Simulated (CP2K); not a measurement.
# C2H8BNSi (SMILES [NH3+][BH2-]C#C[SiH3]): PM6

Aim: the vertical ionisation energy of C2H8BNSi at PM6, from 2 runs. 

The calculation is run with CP2K 2026.2.

1 further run of the same task is left out (it didn't finish).

## (1) Starting point

The species is C2H8BNSi (13 atoms), meant as a singlet with charge 0. SMILES: `[NH3+][BH2-]C#C[SiH3]`. Geometry: relaxed at GFN2-xTB.

Bond lengths: N1–B2 1.665 Å, B2–C3 1.551 Å, C3–C4 1.212 Å, C4–Si5 1.836 Å, N1–H6 1.014 Å, N1–H7 1.014 Å, N1–H8 1.014 Å, B2–H9 1.192 Å, B2–H10 1.192 Å, Si5–H11 1.468 Å, Si5–H12 1.469 Å, Si5–H13 1.474 Å. Some angles: N1–B2–C3 104.2°, B2–C3–C4 178.7°, C3–C4–Si5 179.5°, N1–B2–H9 106.0°, N1–B2–H10 106.0°, C3–B2–H9 112.9°, C3–B2–H10 112.9°, B2–N1–H6 110.1°, B2–N1–H7 108.0°, B2–N1–H8 108.0°.

## (2) Energy and forces at PM6

File molecule.xyz:

```xyz
13

N     -0.919190     2.050870     0.602810
B      0.588900     1.389720     0.846420
C      0.502970    -0.007720     0.178180
C      0.412020    -1.093290    -0.353710
Si     0.282270    -2.743370    -1.148500
H     -0.963980     2.976370     1.014280
H     -1.603500     1.437690     1.032150
H     -1.082950     2.098490    -0.396970
H      0.734710     1.331300     2.028130
H      1.359000     2.118770     0.301650
H      1.339920    -2.915520    -2.152330
H      0.379720    -3.805850    -0.138990
H     -1.029890    -2.837470    -1.813130
```

File job.inp:

```
&GLOBAL
    PROJECT job
    RUN_TYPE ENERGY_FORCE
    PRINT_LEVEL MEDIUM
&END

&FORCE_EVAL
    METHOD QUICKSTEP
    &DFT
        CHARGE 0
        MULTIPLICITY 1
        ! Quickstep
        &QS
            METHOD PM6
            EPS_DEFAULT 1.0E-10
            &SE
                &COULOMB
                    CUTOFF [angstrom] 50
                    RC_RANGE [angstrom] 0
                &END
                &EXCHANGE
                    CUTOFF [angstrom] 50
                    RC_RANGE [angstrom] 0
                &END
            &END
        &END
        ! isolated system
        &POISSON
            PERIODIC NONE
            POISSON_SOLVER ANALYTIC
        &END
        ! self-consistent field
        &SCF
            SCF_GUESS ATOMIC
            EPS_SCF 1.0E-07
            MAX_SCF 150
            &DIAGONALIZATION
                ALGORITHM STANDARD
            &END
            &MIXING
                METHOD DIRECT_P_MIXING
                ALPHA 0.4
            &END
        &END
        &PRINT
            &MOMENTS
                PERIODIC F
                REFERENCE COM
                MAX_MOMENT 1
            &END
            &MO ON
                ENERGIES T
                OCCUPATION_NUMBERS T
                NDIGITS 6
                &EACH
                    QS_SCF 0
                &END
                ADD_LAST NUMERIC
            &END
            &HIRSHFELD OFF
            &END
        &END
    &END
    ! atoms, cell and kinds
    &SUBSYS
        &CELL
            ABC [angstrom] 15 18.8 16.2
            PERIODIC NONE
        &END
        &TOPOLOGY
            COORD_FILE_NAME molecule.xyz
            COORD_FILE_FORMAT XYZ
            &CENTER_COORDINATES
            &END
        &END
    &END
    &PRINT
        &FORCES ON
        &END
    &END
&END
```

Command:

```sh
$ OMP_NUM_THREADS=1 cp2k.psmp job.inp > job.out
```

What it wrote:

```text
CP2K| version string:                                       CP2K version 2026.2
[...]
 GLOBAL| Method name                                                        CP2K
[...]
 GLOBAL| Run type                                                   ENERGY_FORCE
[...]
                             - Atoms:                                         13
[...]
                             - Spherical basis functions:                     33
[...]
 Number of electrons:                                                         28
[...]
     1 P_Mix/Diag. 0.40E+00    0.0     0.93568248       -16.5226198220 -1.65E+01
[...]
    22 DIIS/Diag.  0.81E-07    0.0     0.00000010       -24.3099417312 -4.26E-14
  *** SCF run converged in    22 steps ***
  Core-core repulsion energy [eV]:                           1726.62473046606920
  Core Hamiltonian energy [eV]:                             -1013.58260868326886
  Two-electron integral energy [eV]:                        -2749.09855552183535
  Electronic energy [eV]:                                   -2388.13188644418642
  Total energy [eV]:                                         -661.50715597811711
  Atomic reference energy [eV]:                               661.67594016923681
  Heat of formation [kcal/mol]:                                 3.89225622096621
[...]
 SE_DIPOLE| Moment [Debye]          4.97008831      -4.43734499      -0.23517820
 SE_DIPOLE| Derivative [a.u.]       0.00000000       0.00000000       0.00000000
 ENERGY| Total FORCE_EVAL ( QS ) energy [hartree]            -24.309941731196950
 FORCES| Atomic forces [hartree/bohr]
 FORCES|   Atom     x               y               z               |f|
 FORCES|      1  2.11186922E-02 -1.09848509E-02  2.56966304E-03   2.39430423E-02
 FORCES|      2 -2.38774688E-02  1.53776510E-03 -7.86488308E-03   2.51863976E-02
 FORCES|      3  2.04117670E-03  8.04253213E-03  4.09754423E-03   9.25411229E-03
 FORCES|      4 -1.34985450E-03 -1.57223483E-02 -7.30598363E-03   1.73894146E-02
 FORCES|      5  2.16464101E-04  2.35395962E-02  1.06674316E-02   2.58447972E-02
 FORCES|      6 -2.19720023E-04 -4.80317695E-04 -2.93440992E-04   6.04226442E-04
 FORCES|      7 -2.70815210E-03  1.03834877E-03  2.32817355E-04   2.90971818E-03
 FORCES|      8 -2.30360393E-03  1.51385797E-03 -8.49147910E-04   2.88433861E-03
 FORCES|      9  2.08664578E-03 -2.37768105E-03  2.94052874E-03   4.31904701E-03
 FORCES|     10  3.81373336E-03 -2.03345097E-04 -1.93295429E-03   4.28044667E-03
 FORCES|     11  2.90683510E-03 -1.32464552E-03 -2.81985816E-03   4.26098300E-03
 FORCES|     12  5.14621302E-04 -3.47497744E-03  2.16107488E-03   4.12438456E-03
 FORCES|     13 -2.23936914E-03 -1.10393415E-03 -1.60279174E-03   2.96688155E-03
[...]
```

Wall time 0.32 s (1 thread of Arm Neoverse V1, shared host).

## (3) The doublet cation

molecule.xyz is that of step 2.

File job.inp:

```
&GLOBAL
  PROJECT job
  RUN_TYPE ENERGY_FORCE
  PRINT_LEVEL MEDIUM
&END GLOBAL
&FORCE_EVAL
  METHOD QS
  &DFT
    CHARGE 1
    MULTIPLICITY 2
    UKS T
    ! Quickstep
    &QS
      METHOD PM6
      EPS_DEFAULT 1.0E-10
      &SE
        &COULOMB
          CUTOFF [angstrom] 50
          RC_RANGE [angstrom] 0
        &END COULOMB
        &EXCHANGE
          CUTOFF [angstrom] 50
          RC_RANGE [angstrom] 0
        &END EXCHANGE
      &END SE
    &END QS
    &POISSON
      PERIODIC NONE
      POISSON_SOLVER ANALYTIC
    &END POISSON
    &SCF
      SCF_GUESS ATOMIC
      EPS_SCF 1.0E-07
      MAX_SCF 150
      ADDED_MOS 8
      &DIAGONALIZATION
        ALGORITHM STANDARD
      &END DIAGONALIZATION
      &MIXING
        METHOD DIRECT_P_MIXING
        ALPHA 0.4
      &END MIXING
    &END SCF
    ! extra output
    &PRINT
      &MOMENTS
        PERIODIC F
        REFERENCE COM
        MAX_MOMENT 1
      &END MOMENTS
      &MO ON
        ENERGIES T
        OCCUPATION_NUMBERS T
        NDIGITS 6
        &EACH
          QS_SCF 0
        &END EACH
        ADD_LAST NUMERIC
      &END MO
      &HIRSHFELD OFF
      &END HIRSHFELD
    &END PRINT
  &END DFT
  &SUBSYS
    &CELL
      ABC [angstrom] 15 18.8 16.2
      PERIODIC NONE
    &END CELL
    &TOPOLOGY
      COORD_FILE_NAME molecule.xyz
      COORD_FILE_FORMAT XYZ
      &CENTER_COORDINATES
      &END CENTER_COORDINATES
    &END TOPOLOGY
  &END SUBSYS
  ! extra output
  &PRINT
    &FORCES ON
    &END FORCES
  &END PRINT
&END FORCE_EVAL
```

Command:

```sh
$ OMP_NUM_THREADS=1 cp2k.psmp -i job.inp -o job.out
```

What it wrote:

```text
CP2K| version string:                                       CP2K version 2026.2
[...]
 GLOBAL| Method name                                                        CP2K
[...]
 GLOBAL| Run type                                                   ENERGY_FORCE
[...]
                             - Atoms:                                         13
[...]
                             - Spherical basis functions:                     33
[...]
 Number of electrons:                                                         14
[...]
     1 P_Mix/Diag. 0.40E+00    0.0     0.46296555       -16.2400913600 -1.62E+01
[...]
    91 DIIS/Diag.  0.86E-07    0.0     0.00000010       -23.9752586171 -7.82E-14
  *** SCF run converged in    91 steps ***
  Core-core repulsion energy [eV]:                           1726.62473046606920
  Core Hamiltonian energy [eV]:                              -987.29822454885709
  Two-electron integral energy [eV]:                        -2783.45294241520287
  Electronic energy [eV]:                                   -2379.02469575645864
  Total energy [eV]:                                         -652.39996529038933
  Atomic reference energy [eV]:                               661.67594016923681
  Heat of formation [kcal/mol]:                               213.90907932913220
[...]
 SE_DIPOLE| Moment [Debye]          3.29472903      -5.17996376      -1.20313981
 SE_DIPOLE| Derivative [a.u.]       0.00000000       0.00000000       0.00000000
 ENERGY| Total FORCE_EVAL ( QS ) energy [hartree]            -23.975258617110150
 FORCES| Atomic forces [hartree/bohr]
 FORCES|   Atom     x               y               z               |f|
 FORCES|      1  2.67059204E-02 -1.58945552E-02  2.38266279E-03   3.11692180E-02
 FORCES|      2 -4.60772576E-02 -2.35005378E-02 -2.73272579E-02   5.84992989E-02
 FORCES|      3  1.33635364E-02  1.07909887E-01  5.39803180E-02   1.21396057E-01
 FORCES|      4 -2.34893475E-03 -6.75653105E-02 -3.10054639E-02   7.43769283E-02
 FORCES|      5 -6.72521681E-03 -2.57677835E-02 -1.56349092E-02   3.08813470E-02
 FORCES|      6 -1.75189435E-03  4.59631686E-03  1.49188254E-03   5.14013385E-03
 FORCES|      7 -7.57121889E-03  2.06253864E-03  1.67507231E-03   8.02391976E-03
 FORCES|      8 -5.65978890E-03  4.41587566E-03 -3.50296622E-03   7.98773688E-03
 FORCES|      9  1.10348288E-02 -1.74163532E-03  9.25219410E-03   1.45053037E-02
 FORCES|     10  1.42592124E-02  2.32821067E-03  2.12947299E-04   1.44496038E-02
 FORCES|     11  5.75408468E-03  5.91562495E-03 -8.56048216E-04   8.29680225E-03
 FORCES|     12  1.60546303E-03  2.31885849E-03  8.35564923E-03   8.81881456E-03
 FORCES|     13 -2.58873448E-03  4.92251003E-03  9.75919215E-04   5.64668660E-03
[...]
```

Run time: 0.59 s. Hardware: 1 thread of Arm Neoverse V1, shared host.

## (4) Outcome

At PM6:

| quantity | value |
| --- | --- |
| singlet C2H8BNSi: total energy | -24.30994 Eh |
| singlet C2H8BNSi: dipole moment | 6.67 D |
| singlet C2H8BNSi: HOMO energy | -9.57 eV |
| singlet C2H8BNSi: heat of formation at this unrelaxed shape | 3.9 kcal/mol |
| singlet C2H8BNSi: largest force on an atom | 1.329 eV/Å |
| doublet cation: total energy | -23.97526 Eh |
| doublet cation: HOMO energy (highest over α and β) | -14.89 eV |
| doublet cation: LUMO energy (lowest over α and β) | -8.61 eV |
| doublet cation: heat of formation at this unrelaxed shape | 213.9 kcal/mol |
| doublet cation: largest force on an atom | 6.242 eV/Å |
| vertical ionisation energy (to the doublet cation) | 9.107 eV |

In words: Removing an electron at fixed nuclei costs 9.11 eV (210 kcal/mol). The largest force (singlet C2H8BNSi) is 1.33 eV/Å: the shape isn't a stationary point for this species at this level.
